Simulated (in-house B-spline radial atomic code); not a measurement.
# Mt²⁺: binding energies from hole states, part 2 of 2

Wanted: ΔSCF binding energies of Mt²⁺.

Calculated with an in-house B-spline radial atomic code; Dirac-Coulomb Hartree-Fock. Wanted: ΔSCF binding energies of Mt²⁺.

## 6. The 4p3/2 hole

The run's settings:

```ini
Z = 109
electrons = 106.0
configuration = 1s2 2s2 2p6 3s2 3p6 3d10 4s2 4p-2 4p+3 4d10 4f14 5s2 5p6 5d10 5f14 6s2 6p6 6d5 7s2
hamiltonian = dirac
method = hf
spin_polarised = False
nucleus = fermi
rms_radius = 6.019619753085271
mass_number = 277
atomic_mass = 277.153525
speed_of_light = 137.035999084
```

From the record:

```text
{
  "status": "converged",
  "iterations": 10,
  "energy [hartree]": {"total": -43854.9254078, "kinetic": 60720.0546222, "nuclear": -119526.302966, "coulomb": 15583.4908914, "exact_exchange": -632.167955949},
  "breit [hartree]": {"gaunt": 79.43074, "retardation": -8.093955, "frequency_dependence": -2.227308},
  "qed [hartree]": {"self_energy": 74.92905, "uehling": -25.34887, "wichmann_kroll": 1.576028},
  "recoil [hartree]": 0.04346754,
  "total_with_corrections [hartree]": -43734.6162572,
  "orbitals [hartree, bohr; first row names the columns]": [
    ["name", "occ", "eps", "<r>"],
    ["1s1/2", 2.0, -6574.5124, 0.010342],
    ["2s1/2", 2.0, -1328.7959, 0.042435],
    ["2p1/2", 2.0, -1290.3141, 0.033248],
    ["2p3/2", 4.0, -948.30069, 0.046066],
    ["3s1/2", 2.0, -358.96788, 0.11199],
    ["3p1/2", 2.0, -340.85473, 0.10391],
    ["3p3/2", 4.0, -257.9992, 0.12677],
    ["3d3/2", 4.0, -230.25722, 0.10826],
    ["3d5/2", 6.0, -215.67965, 0.11455],
    ["4s1/2", 2.0, -104.27049, 0.24018],
    ["4p1/2", 2.0, -95.717861, 0.23612],
    ["4p3/2", 3.0, -72.106034, 0.27793],
    ["4d3/2", 4.0, -58.541, 0.26874],
    ["4d5/2", 6.0, -54.451921, 0.27997],
    ["4f5/2", 6.0, -36.84648, 0.25941],
    ["4f7/2", 8.0, -35.664867, 0.26458],
    ["5s1/2", 2.0, -28.283245, 0.4796],
    ["5p1/2", 2.0, -24.389872, 0.489],
    ["5p3/2", 4.0, -17.732405, 0.56838],
    ["5d3/2", 4.0, -11.981091, 0.60558],
    ["5d5/2", 6.0, -10.986228, 0.63073],
    ["5f5/2", 6.0, -4.108566, 0.74034],
    ["5f7/2", 8.0, -3.9054795, 0.75756],
    ["6s1/2", 2.0, -6.2643884, 0.99371],
    ["6p1/2", 2.0, -4.8041944, 1.0637],
    ["6p3/2", 4.0, -3.3866859, 1.2835],
    ["6d3/2", 2.0, -1.7136698, 1.6113],
    ["6d5/2", 3.0, -1.6093044, 1.6992],
    ["7s1/2", 2.0, -1.4429956, 2.2877]
  ],
  "sum_r [bohr^k]": {"-1": 1097.244, "1": 53.69382, "2": 58.30098},
  "energy_minus_base [hartree]": 69.7230328,
  "energy_minus_base_with_corrections [hartree]": 69.5423806
}
```

Run time: 2 s. Hardware: 1 thread, shared host.

## 7. The 4d3/2 hole

The run's settings:

```ini
Z = 109
electrons = 106.0
configuration = 1s2 2s2 2p6 3s2 3p6 3d10 4s2 4p6 4d-3 4d+6 4f14 5s2 5p6 5d10 5f14 6s2 6p6 6d5 7s2
hamiltonian = dirac
method = hf
spin_polarised = False
nucleus = fermi
rms_radius = 6.019619753085271
mass_number = 277
atomic_mass = 277.153525
speed_of_light = 137.035999084
```

From the record:

```text
{
  "status": "converged",
  "iterations": 10,
  "energy [hartree]": {"total": -43868.5335609, "kinetic": 60735.7962724, "nuclear": -119552.0544, "coulomb": 15580.5967713, "exact_exchange": -632.872204832},
  "breit [hartree]": {"gaunt": 79.50483, "retardation": -8.11638, "frequency_dependence": -2.259816},
  "qed [hartree]": {"self_energy": 74.98004, "uehling": -25.34913, "wichmann_kroll": 1.576116},
  "recoil [hartree]": 0.0435385,
  "total_with_corrections [hartree]": -43748.1543649,
  "orbitals [hartree, bohr; first row names the columns]": [
    ["name", "occ", "eps", "<r>"],
    ["1s1/2", 2.0, -6574.3596, 0.010342],
    ["2s1/2", 2.0, -1328.8843, 0.042436],
    ["2p1/2", 2.0, -1290.2851, 0.033249],
    ["2p3/2", 4.0, -948.44919, 0.046064],
    ["3s1/2", 2.0, -359.09029, 0.11198],
    ["3p1/2", 2.0, -340.91962, 0.10391],
    ["3p3/2", 4.0, -258.1493, 0.12665],
    ["3d3/2", 4.0, -230.26556, 0.10837],
    ["3d5/2", 6.0, -215.80226, 0.11453],
    ["4s1/2", 2.0, -104.48856, 0.24021],
    ["4p1/2", 2.0, -95.541572, 0.23608],
    ["4p3/2", 4.0, -72.123084, 0.27688],
    ["4d3/2", 3.0, -58.573383, 0.26981],
    ["4d5/2", 6.0, -54.645121, 0.27981],
    ["4f5/2", 6.0, -36.731138, 0.25926],
    ["4f7/2", 8.0, -35.752106, 0.26448],
    ["5s1/2", 2.0, -28.301565, 0.47939],
    ["5p1/2", 2.0, -24.37283, 0.48911],
    ["5p3/2", 4.0, -17.760552, 0.56887],
    ["5d3/2", 4.0, -11.953733, 0.605],
    ["5d5/2", 6.0, -10.996497, 0.63046],
    ["5f5/2", 6.0, -4.1040915, 0.74057],
    ["5f7/2", 8.0, -3.9083573, 0.7572],
    ["6s1/2", 2.0, -6.2669218, 0.99347],
    ["6p1/2", 2.0, -4.8014856, 1.0639],
    ["6p3/2", 4.0, -3.3909064, 1.2826],
    ["6d3/2", 2.0, -1.7103068, 1.6133],
    ["6d5/2", 3.0, -1.6100645, 1.6985],
    ["7s1/2", 2.0, -1.4432945, 2.2873]
  ],
  "sum_r [bohr^k]": {"-1": 1097.48, "1": 53.69296, "2": 58.28969},
  "energy_minus_base [hartree]": 56.1148798,
  "energy_minus_base_with_corrections [hartree]": 56.0042729
}
```

Wall time 2.1 s (1 thread, shared host).

Radial density 4πr²n(r) and radial functions P(r) = rR(r):

| r (bohr) | 4πr²n | 4d5/2 | 6d5/2 |
| --- | --- | --- | --- |
| 0.00142 | 87.37 | 0.0002 | 0.0000 |
| 0.00224 | 128.2 | 0.0007 | 0.0001 |
| 0.00352 | 169.0 | 0.0026 | 0.0005 |
| 0.00555 | 191.9 | 0.0089 | 0.0016 |
| 0.00875 | 181.3 | 0.0297 | 0.0053 |
| 0.0138 | 161.9 | 0.0928 | 0.0164 |
| 0.0217 | 189.6 | 0.2604 | 0.0460 |
| 0.0342 | 218.4 | 0.6246 | 0.1094 |
| 0.0539 | 180.7 | 1.1445 | 0.1956 |
| 0.0849 | 217.8 | 1.2574 | 0.1960 |
| 0.134 | 169.6 | 0.0268 | -0.0491 |
| 0.211 | 169.2 | -1.8324 | -0.2967 |
| 0.332 | 91.73 | -1.8305 | 0.0540 |
| 0.523 | 70.63 | -0.5386 | 0.4420 |
| 0.825 | 38.47 | -0.0396 | -0.1743 |
| 1.30 | 14.50 | -0.0006 | -0.8541 |
| 2.05 | 4.369 | 0.0000 | -0.6810 |
| 3.22 | 0.6085 | 0.0000 | -0.2127 |
| 5.08 | 0.009813 | 0.0000 | -0.0195 |
| 8.01 | 4.206e-06 | 0.0000 | -0.0003 |

On the record's full grid the radial density has clear maxima near r = 0.0056, 0.034, 0.085, 0.21 bohr.

## 8. The 4d5/2 hole

The run's settings:

```ini
Z = 109
electrons = 106.0
configuration = 1s2 2s2 2p6 3s2 3p6 3d10 4s2 4p6 4d-4 4d+5 4f14 5s2 5p6 5d10 5f14 6s2 6p6 6d5 7s2
hamiltonian = dirac
method = hf
spin_polarised = False
nucleus = fermi
rms_radius = 6.019619753085271
mass_number = 277
atomic_mass = 277.153525
speed_of_light = 137.035999084
```

From the record:

```text
{
  "status": "converged",
  "iterations": 10,
  "energy [hartree]": {"total": -43872.4332086, "kinetic": 60747.8790695, "nuclear": -119572.350964, "coulomb": 15585.1732648, "exact_exchange": -633.13457938},
  "breit [hartree]": {"gaunt": 79.55812, "retardation": -8.116987, "frequency_dependence": -2.256738},
  "qed [hartree]": {"self_energy": 74.9712, "uehling": -25.34866, "wichmann_kroll": 1.57609},
  "recoil [hartree]": 0.043529,
  "total_with_corrections [hartree]": -43752.0066498,
  "orbitals [hartree, bohr; first row names the columns]": [
    ["name", "occ", "eps", "<r>"],
    ["1s1/2", 2.0, -6574.1697, 0.010342],
    ["2s1/2", 2.0, -1328.7326, 0.042437],
    ["2p1/2", 2.0, -1290.1844, 0.033252],
    ["2p3/2", 4.0, -948.25597, 0.046065],
    ["3s1/2", 2.0, -358.99905, 0.11198],
    ["3p1/2", 2.0, -340.85535, 0.10391],
    ["3p3/2", 4.0, -258.05081, 0.12664],
    ["3d3/2", 4.0, -230.27606, 0.10825],
    ["3d5/2", 6.0, -215.65125, 0.11466],
    ["4s1/2", 2.0, -104.44612, 0.24024],
    ["4p1/2", 2.0, -95.765911, 0.23616],
    ["4p3/2", 4.0, -71.963964, 0.27699],
    ["4d3/2", 4.0, -58.574861, 0.26874],
    ["4d5/2", 5.0, -54.586427, 0.28113],
    ["4f5/2", 6.0, -36.847375, 0.25942],
    ["4f7/2", 8.0, -35.600824, 0.26456],
    ["5s1/2", 2.0, -28.294081, 0.47949],
    ["5p1/2", 2.0, -24.392791, 0.48897],
    ["5p3/2", 4.0, -17.748894, 0.56909],
    ["5d3/2", 4.0, -11.982772, 0.60556],
    ["5d5/2", 6.0, -10.975601, 0.62986],
    ["5f5/2", 6.0, -4.1087463, 0.74036],
    ["5f7/2", 8.0, -3.9032206, 0.75779],
    ["6s1/2", 2.0, -6.2666988, 0.99354],
    ["6p1/2", 2.0, -4.8048825, 1.0636],
    ["6p3/2", 4.0, -3.3895109, 1.2829],
    ["6d3/2", 2.0, -1.7137862, 1.6112],
    ["6d5/2", 3.0, -1.607854, 1.7002],
    ["7s1/2", 2.0, -1.4433189, 2.2873]
  ],
  "sum_r [bohr^k]": {"-1": 1097.666, "1": 53.69286, "2": 58.30235},
  "energy_minus_base [hartree]": 52.2152321,
  "energy_minus_base_with_corrections [hartree]": 52.1519879
}
```

Run time: 2 s. Hardware: 1 thread, shared host.

## 9. What the holes cost

This closing draws on all 2 parts.

| hole | ΔSCF (eV) | with Breit, QED, recoil (eV) | −ε of the parent (eV) | −ε less ΔSCF (eV) |
| --- | --- | --- | --- | --- |
| 3d3/2 | 6163.05 | 6146.61 | 6208.14 | 45.08 |
| 3d5/2 | 5769.12 | 5757.68 | 5812.43 | 43.31 |
| 4s | 2773.04 | 2760.65 | 2796.00 | 22.96 |
| 4p1/2 | 2534.22 | 2521.93 | 2557.64 | 23.42 |
| 4p3/2 | 1897.26 | 1892.34 | 1917.47 | 20.21 |
| 4d3/2 | 1526.96 | 1523.95 | 1547.86 | 20.90 |
| 4d5/2 | 1420.85 | 1419.13 | 1440.90 | 20.06 |

What this shows: Relaxation of the remaining electrons brings each binding energy under −ε, by 45.1 eV for 3d3/2 and 20.06 eV for 4d5/2. The spin-orbit splitting of the 3d hole is 388.93 eV with those corrections. Two partly filled shells share a symmetry and can mix in the average, which may lower the energy, in these hole states: 3d3/2; 3d5/2; 4d3/2; 4d5/2. Values are for the free ion, measured from the vacuum level.
